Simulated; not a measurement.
# Sn2SeS: a closer look at a trial structure, part 3 of 3

Aim: for this structure of Sn2SeS, compute bands, density of states and charges, tighten the relaxation, test it by its phonons and get the carriers' masses.

DFT PBE, scalar-relativistic, plane waves, PAW. Earlier steps stand in the parts before.

### Step 4. Phonon dispersion

Contents of input.yaml:

```yaml
crystal:
  lattice:
    - [4.3367019209, 0.0, -0.0001563462]
    - [0.0, 4.1820663348, 0.0]
    - [-2.0583731521, 0.0, 5.96273603]
  atoms:
    - { symbol: Sn, position: [0.9408320234, 0.5, 0.0010809149] }
    - { symbol: Sn, position: [0.6184086706, 0.0, 0.4883938938] }
    - { symbol: Se, position: [0.069713409, 0.5, 0.4586511425] }
    - { symbol: S, position: [0.3710458969, 0.0, 0.0518750487] }
basis:
  ecutwfc: 420
kpoints:
  mp_grid: { grid: [10, 10, 6] }
hamiltonian:
  xc: pbe
scf:
  occupations: { method: fixed }
output:
  eigenvalues: true
phonons:
  method: dfpt
  dielectric: true
  rigid_motions: translations
  eigenvectors: true
  qmesh: [2, 2, 1]
  temperatures: { t_max: 1000, t_step: 100 }
  qpath:
    path:
      - [0.0, 0.0, 0.0]
      - [0.0, 0.5, 0.0]
      - [0.0, 0.5, 0.5]
      - [0.0, 0.0, 0.5]
      - [0.0, 0.0, 0.0]
      - [-0.5, 0.0, 0.5]
      - [-0.5, 0.5, 0.5]
      - [0.0, 0.5, 0.0]
      - [-0.5, 0.5, 0.0]
      - [-0.5, 0.0, 0.0]
      - [0.0, 0.0, 0.0]
    npoints: 8
```

Command:

```sh
$ dft run input.yaml --threads 1 --pin off --max-ram 3072MiB --backend cpu --events-out ev --progress --plain --runs-dir out
```

Output:

```text
Warning: phonons: the dynamical matrix that this run interpolates holds no multipole term above the dipole-dipole one, and a site of this crystal is no centre of inversion, so its interpolated transverse optical and acoustic branches and sound speeds can stay off near Gamma, and the density of states and the thermodynamics with them. What a run solves at a wave vector of phonons.qpoints, Gamma apart, where the deck admits one, is free of this, and under fd what a larger phonons.supercell samples
Warning: RAYON_NUM_THREADS=1 ignored (pool sized by the plan → 1); use --threads N
Engine: dft, x86_64-unknown-linux-gnu
Pseudopotentials: kind: paw
Pseudopotential: Sn, paw, valence charge 14, recommended cutoff 420 eV (normal), Sn.paw
Pseudopotential: Se, paw, valence charge 16, recommended cutoff 420 eV (normal), Se.paw
Pseudopotential: S, paw, valence charge 6, recommended cutoff 420 eV (normal), S.paw
Functional definition: PBE
  parameter kappa = 0.804
  parameter beta = 0.06672455060314922
  exchange = pbe_x(kappa = kappa, mu = beta*pi^2/3)
  correlation = pbe_c(beta = beta)
Crystal: 4 atoms, lattice volume = 108.141 Å³
Basis set: ecut = 420 eV, 2103 PW (Γ), exchange–correlation on 60×60×90 points (8 copies of the dense FFT grid, shifted against one another)
Bands: 30, of which v1, the nominal top of the filled ones, is band 25 counted from 1 (24 counted from 0)
Symmetry: 2 space group operations
k-points: 304 of 600 (irreducible under 1 space group operation, time reversal used)
Non-local potential: Sn, projectors of the file, l = 0: 2, l = 1: 2, l = 2: 2, l = 3: 2
Non-local potential: Se, projectors of the file, l = 0: 2, l = 1: 2, l = 2: 3, l = 3: 1
Non-local potential: S, projectors of the file, l = 0: 2, l = 1: 2, l = 2: 2
PAW form: soft (Blöchl's): semilocal exchange-correlation on the pseudo side does not see the compensation charge
PAW one-centre angular grid: Sn, 590 points (default); XC on 64 Gauss nodes
PAW one-centre angular grid: Se, 590 points (default); XC on 64 Gauss nodes
PAW one-centre angular grid: S, 110 points (default); XC on 64 Gauss nodes
Initial density: superposition of atomic densities (neutral atoms: chi_scale 0, normalization atom), corrected by the library's trained network
Initial wavefunctions: pseudopotential atomic-orbital guess
Functional: x = pbe(κ = 0.804, μ = 0.2195149727645171), c = pbe(β = 0.06672455060314922)
SCF iter   1: F=—  HF=-18421.283930 eV  |F-HF|=—  |Δ(HF+E_count)|=         —  Δρ=1.29e-3  dr2=2.50e-3  ethr=1.77e-3  ⟨swp⟩=5.0  Hψ=33101  notcnv=0  defer=854
preconditioner: auto → Resta (q_TF=auto, 2.399 Å⁻¹)  ε∞=2.9  [insulator: Δε(μ)=0.480 eV  Ē_g=16.360 eV  n_scr=26 (ndim 8)  ℏωp=22.6 eV  f_vac=0.000  ε∞_Penn≈2.9]
SCF iter   2: F=—  HF=-18421.282628 eV  |F-HF|=—  |Δ(HF+E_count)|=   1.30e-3  Δρ=6.94e-4  dr2=4.56e-4  ethr=4.99e-6  ⟨swp⟩=2.1  Hψ=19533  notcnv=0  defer=912
SCF iter   3: F=—  HF=-18421.282772 eV  |F-HF|=—  |Δ(HF+E_count)|=   1.44e-4  Δρ=3.10e-4  dr2=9.40e-5  ethr=9.13e-7  ⟨swp⟩=2.6  Hψ=16942  notcnv=0  defer=912
SCF iter   4: F=—  HF=-18421.282850 eV  |F-HF|=—  |Δ(HF+E_count)|=   7.79e-5  Δρ=7.00e-5  dr2=6.19e-6  ethr=1.88e-7  ⟨swp⟩=2.0  Hψ=11856  notcnv=0  defer=801
SCF iter   5: F=—  HF=-18421.282854 eV  |F-HF|=—  |Δ(HF+E_count)|=   3.87e-6  Δρ=2.20e-5  dr2=8.26e-7  ethr=1.24e-8  ⟨swp⟩=2.0  Hψ=16416  notcnv=0  defer=311
SCF iter   6: F=—  HF=-18421.282853 eV  |F-HF|=—  |Δ(HF+E_count)|=   1.02e-6  Δρ=8.38e-6  dr2=8.73e-8  ethr=1.65e-9  ⟨swp⟩=2.0  Hψ=16416  notcnv=0  defer=304
SCF iter   7: F=—  HF=-18421.282853 eV  |F-HF|=—  |Δ(HF+E_count)|=   7.11e-8  Δρ=2.46e-6  dr2=8.19e-9  ethr=1.75e-10  ⟨swp⟩=2.0  Hψ=16416  notcnv=0  defer=304
SCF iter   8: F=—  HF=-18421.282853 eV  |F-HF|=—  |Δ(HF+E_count)|=   3.78e-9  Δρ=7.27e-7  dr2=4.95e-10  ethr=1.64e-11  ⟨swp⟩=2.0  Hψ=14896  notcnv=0  defer=304
SCF iter   9: F=-18421.282853 eV  HF=-18421.282853 eV  |F-HF|=3.64e-12  |Δ(HF+E_count)|=  2.91e-10  Δρ=1.55e-7  dr2=2.80e-11  ethr=1.00e-12  ⟨swp⟩=13.0  Hψ=62966  notcnv=0
SCF 1 converged in 9 iterations: F = -18421.282853 eV  dr2 = 2.80e-11
NSCF: frozen V_eff on 2 k-points
DFPT response loops at Γ: preconditioner auto → Resta (q_TF=auto, 2.399 Å⁻¹)  ε∞=11.3 (no band partly filled); β = 1.00, the filter's whole step (`scf.mixing.beta` (0.50) is not read by the response loops at its default; to damp them type it under 1.00, their step now; it binds the ground state too); Broyden in place of MSR1
the response loops of the zone centre start from zero, take more passes and end by a threshold: the memory limit or budget leaves too little room for the subspace of the ground state's own states beside the solves, or none could be made (phonons.method)
```

It took 27 min on 1 thread of Intel Xeon 6975P-C (Granite Rapids), shared host.

The run hit its time limit, so its numbers aren't used.

### Step 5. Phonons at the zone centre

input.yaml: that of step 4 with these lines changed.

```diff
@@ -25,17 +25 @@
   eigenvectors: true
-  qmesh: [2, 2, 1]
-  temperatures: { t_max: 1000, t_step: 100 }
-  qpath:
-    path:
-      - [0.0, 0.0, 0.0]
-      - [0.0, 0.5, 0.0]
-      - [0.0, 0.5, 0.5]
-      - [0.0, 0.0, 0.5]
-      - [0.0, 0.0, 0.0]
-      - [-0.5, 0.0, 0.5]
-      - [-0.5, 0.5, 0.5]
-      - [0.0, 0.5, 0.0]
-      - [-0.5, 0.5, 0.0]
-      - [-0.5, 0.0, 0.0]
-      - [0.0, 0.0, 0.0]
-    npoints: 8
```

Command:

```sh
$ dft run input.yaml --threads 1 --pin off --max-ram 3072MiB --backend cpu --events-out ev --progress --plain --runs-dir out
```

Output:

```text
Warning: RAYON_NUM_THREADS=1 ignored (pool sized by the plan → 1); use --threads N
[... 10 set-up lines as earlier in the session ...]
Crystal: 4 atoms, lattice volume = 108.141 Å³
Basis set: ecut = 420 eV, 2103 PW (Γ), exchange–correlation on 60×60×90 points (8 copies of the dense FFT grid, shifted against one another)
Bands: 30, of which v1, the nominal top of the filled ones, is band 25 counted from 1 (24 counted from 0)
[... 1 set-up line as earlier in the session ...]
k-points: 304 of 600 (irreducible under 1 space group operation, time reversal used)
[... 10 set-up lines as earlier in the session ...]
SCF iter   1: F=—  HF=-18421.283930 eV  |F-HF|=—  |Δ(HF+E_count)|=         —  Δρ=1.29e-3  dr2=2.50e-3  ethr=1.77e-3  ⟨swp⟩=5.0  Hψ=33101  notcnv=0  defer=854
preconditioner: auto → Resta (q_TF=auto, 2.399 Å⁻¹)  ε∞=2.9  [insulator: Δε(μ)=0.480 eV  Ē_g=16.360 eV  n_scr=26 (ndim 8)  ℏωp=22.6 eV  f_vac=0.000  ε∞_Penn≈2.9]
SCF iter   2: F=—  HF=-18421.282628 eV  |F-HF|=—  |Δ(HF+E_count)|=   1.30e-3  Δρ=6.94e-4  dr2=4.56e-4  ethr=4.99e-6  ⟨swp⟩=2.1  Hψ=19533  notcnv=0  defer=912
SCF iter   3: F=—  HF=-18421.282772 eV  |F-HF|=—  |Δ(HF+E_count)|=   1.44e-4  Δρ=3.10e-4  dr2=9.40e-5  ethr=9.13e-7  ⟨swp⟩=2.6  Hψ=16942  notcnv=0  defer=912
SCF iter   4: F=—  HF=-18421.282850 eV  |F-HF|=—  |Δ(HF+E_count)|=   7.79e-5  Δρ=7.00e-5  dr2=6.19e-6  ethr=1.88e-7  ⟨swp⟩=2.0  Hψ=11856  notcnv=0  defer=801
SCF iter   5: F=—  HF=-18421.282854 eV  |F-HF|=—  |Δ(HF+E_count)|=   3.87e-6  Δρ=2.20e-5  dr2=8.26e-7  ethr=1.24e-8  ⟨swp⟩=2.0  Hψ=16416  notcnv=0  defer=311
SCF iter   6: F=—  HF=-18421.282853 eV  |F-HF|=—  |Δ(HF+E_count)|=   1.02e-6  Δρ=8.38e-6  dr2=8.73e-8  ethr=1.65e-9  ⟨swp⟩=2.0  Hψ=16416  notcnv=0  defer=304
SCF iter   7: F=—  HF=-18421.282853 eV  |F-HF|=—  |Δ(HF+E_count)|=   7.11e-8  Δρ=2.46e-6  dr2=8.19e-9  ethr=1.75e-10  ⟨swp⟩=2.0  Hψ=16416  notcnv=0  defer=304
SCF iter   8: F=—  HF=-18421.282853 eV  |F-HF|=—  |Δ(HF+E_count)|=   3.78e-9  Δρ=7.27e-7  dr2=4.95e-10  ethr=1.64e-11  ⟨swp⟩=2.0  Hψ=14896  notcnv=0  defer=304
SCF iter   9: F=-18421.282853 eV  HF=-18421.282853 eV  |F-HF|=3.64e-12  |Δ(HF+E_count)|=  2.91e-10  Δρ=1.55e-7  dr2=2.80e-11  ethr=1.00e-12  ⟨swp⟩=13.0  Hψ=62966  notcnv=0
SCF 1 converged in 9 iterations: F = -18421.282853 eV  dr2 = 2.80e-11
NSCF: frozen V_eff on 2 k-points
DFPT response loops at Γ: preconditioner auto → Resta (q_TF=auto, 2.399 Å⁻¹)  ε∞=11.3 (no band partly filled); β = 1.00, the filter's whole step (`scf.mixing.beta` (0.50) is not read by the response loops at its default; to damp them type it under 1.00, their step now; it binds the ground state too); Broyden in place of MSR1
the response loops of the zone centre start from zero, take more passes and end by a threshold: the memory limit or budget leaves too little room for the subspace of the ground state's own states beside the solves, or none could be made (phonons.method)
```

Wall time 9.2 min (1 thread of Intel Xeon 6975P-C (Granite Rapids), shared host).

The run hit its time limit, so its numbers aren't used.

### Step 6. Seeking the band edges over the whole zone

Contents of input.yaml:

```yaml
crystal:
  lattice:
    - [4.3413374, 0.0, 0.0]
    - [0.0, 4.1808532, 0.0]
    - [-2.0603583, 0.0, 5.9646572]
  atoms:
    - { symbol: Sn, position: [0.940901, 0.5, 0.001137] }
    - { symbol: Sn, position: [0.619918, 0.0, 0.488357] }
    - { symbol: Se, position: [0.06871, 0.5, 0.45846] }
    - { symbol: S, position: [0.370471, 0.0, 0.052047] }
basis:
  ecutwfc: 420
kpoints:
  mp_grid: { grid: [10, 10, 6] }
  band_path: { path: [VBM, CBM], npoints: 2 }
hamiltonian:
  xc: pbe
scf:
  occupations: { method: gaussian, width: 0.02 }
output:
  forces: false
  stress: false
  eigenvalues: true
checkpoint:
  read: start.run
  write: ck
  compress: false
  write_wavefunctions: false
  write_every: 100000
```

Command:

```sh
$ dft run input.yaml --threads 1 --pin off --max-ram 3072MiB --backend cpu --events-out ev --progress --plain --runs-dir out
```

Output, shortened:

```text
Warning: checkpoint.read: basis.xc_grid differs: saved 2, current 1 (points along each axis for each point of the dense box; where the key is left out runs that use forces, runs that use the stress, dielectric runs by a finite field, finite-displacement phonons, runs of [...]
Warning: RAYON_NUM_THREADS=1 ignored (pool sized by the plan → 1); use --threads N
[...]
[... 3 set-up lines as earlier in the session ...]
[...]
NSCF: frozen V_eff on 80 k-points
NSCF: frozen V_eff on 80 k-points
NSCF: frozen V_eff on 80 k-points
NSCF: frozen V_eff on 29 k-points
NSCF: frozen V_eff on 35 k-points
NSCF: frozen V_eff on 72 k-points
NSCF: frozen V_eff on 35 k-points
NSCF: frozen V_eff on 33 k-points
NSCF: frozen V_eff on 17 k-points
NSCF: frozen V_eff on 26 k-points
NSCF: frozen V_eff on 5 k-points
NSCF: frozen V_eff on 13 k-points
NSCF: frozen V_eff on 4 k-points
NSCF: frozen V_eff on 4 k-points
NSCF: frozen V_eff on 3 k-points
SCF converged after 3 iterations
Free energy (F): -18421.282852 eV
[...]
E sigma→0 (E₀):  -18421.282852 eV
Fermi energy:    8.099892 eV
[...]
--- Band table (eV; the first three rows and the last of 192) ---
[...]
```

Wall time 56 s (1 thread of Intel Xeon 6975P-C (Granite Rapids), shared host); peak memory 0.72 GiB.

start.run is the saved state of the run that this one goes on from.

### Step 7. Eigenvalues a small step from each edge

input.yaml: that of step 6 with these lines changed.

```diff
@@ -14,3 +14,2 @@
   mp_grid: { grid: [10, 10, 6] }
-  band_path: { path: [VBM, CBM], npoints: 2 }
 hamiltonian:
@@ -23,2 +22,35 @@
   eigenvalues: true
+  eigenstates:
+    kpoints:
+      - [0.479167, 0.0, 0.026042]
+      - [0.492985906, 0.0, 0.019483676]
+      - [0.465348094, 0.0, 0.032600324]
+      - [0.479167, 0.013308069, 0.026042]
+      - [0.479167, -0.013308069, 0.026042]
+      - [0.479167, 0.0, 0.045028094]
+      - [0.479167, 0.0, 0.007055906]
+      - [0.488938442, 0.009410226, 0.021404565]
+      - [0.469395558, -0.009410226, 0.030679435]
+      - [0.488938442, 0.0, 0.03482976]
+      - [0.469395558, 0.0, 0.01725424]
+      - [0.479167, 0.009410226, 0.039467195]
+      - [0.479167, -0.009410226, 0.012616805]
+      - [0.487145349, 0.007683417, 0.033217176]
+      - [0.471188651, -0.007683417, 0.018866824]
+      - [0.0, 0.0, 0.5]
+      - [0.013818906, 0.0, 0.493441676]
+      - [-0.013818906, 0.0, 0.506558324]
+      - [0.0, 0.013308069, 0.5]
+      - [0.0, -0.013308069, 0.5]
+      - [0.0, 0.0, 0.518986094]
+      - [0.0, 0.0, 0.481013906]
+      - [0.009771442, 0.009410226, 0.495362565]
+      - [-0.009771442, -0.009410226, 0.504637435]
+      - [0.009771442, 0.0, 0.50878776]
+      - [-0.009771442, 0.0, 0.49121224]
+      - [0.0, 0.009410226, 0.513425195]
+      - [0.0, -0.009410226, 0.486574805]
+      - [0.007978349, 0.007683417, 0.507175176]
+      - [-0.007978349, -0.007683417, 0.492824824]
+    e_range: [-1.970073, 1.970073]
 checkpoint:
```

Command:

```sh
$ dft run input.yaml --threads 1 --pin off --max-ram 3072MiB --backend cpu --events-out ev --progress --plain --runs-dir out
```

Output, shortened:

```text
[...]
NSCF: frozen V_eff on 30 k-points
SCF converged after 3 iterations
Free energy (F): -18421.282852 eV
[...]
E sigma→0 (E₀):  -18421.282852 eV
Fermi energy:    8.099892 eV
[...]
--- Band table (eV; the first three rows and the last of 192) ---
[...]
```

Wall time 28 s (1 thread of Intel Xeon 6975P-C (Granite Rapids), shared host); peak memory 0.73 GiB.

The search puts the valence top at k = (0.479, 0.000, 0.026) and the conduction bottom at (0.000, 0.000, 0.500), 0.47 eV apart.

Effective masses from the curvature, by central differences over 0.02 1/Å, in electron masses along Cartesian directions (n/a: flat, of the wrong sign, or not an extremum):

```tsv
carrier	band	x	y	z	[110]	[101]	[011]	[111]
hole	25	1.26	0.15	0.91	0.27	0.64	0.26	0.31
electron	26	0.90	0.91	0.08	0.91	0.16	0.15	0.22
```

Spin-orbit coupling is left out. With atoms this heavy it can split or remix the bands at the edges, so these masses can change.

### Step 8. Summary of results

The summary covers parts 1 to 3.

| quantity | value |
| --- | --- |
| gap | 0.47 eV, indirect on the path |
| Bader charges | Sn +0.89 to +0.92, Se -0.85, S -0.96 e |
| gap over the zone | 0.47 eV, indirect |
| valence top, conduction bottom (fractional k) | (0.479, 0.000, 0.026), (0.000, 0.000, 0.500) |
| hole masses | 0.15 to 1.26 m0 along the directions sampled |
| electron masses | 0.08 to 0.91 m0 along the directions sampled |

It has a gap of 0.47 eV, with the valence top at Y2 and the conduction bottom at B on the path. Of the projected weight, the top eV of the valence band is Se 4p (37 %) and S 3p (24 %), and the lowest eV of the conduction band Sn 5p (70 %) and Sn 5s (7 %). Bader charges of up to 1.0 e point to polar bonding. Electron masses come out at 0.08 to 0.91 and hole masses at 0.15 to 1.26 m0. These cover the sampled directions only. Layers here are held mostly by dispersion, which this level lacks, so their spacing and the stiffness across them are unreliable there.
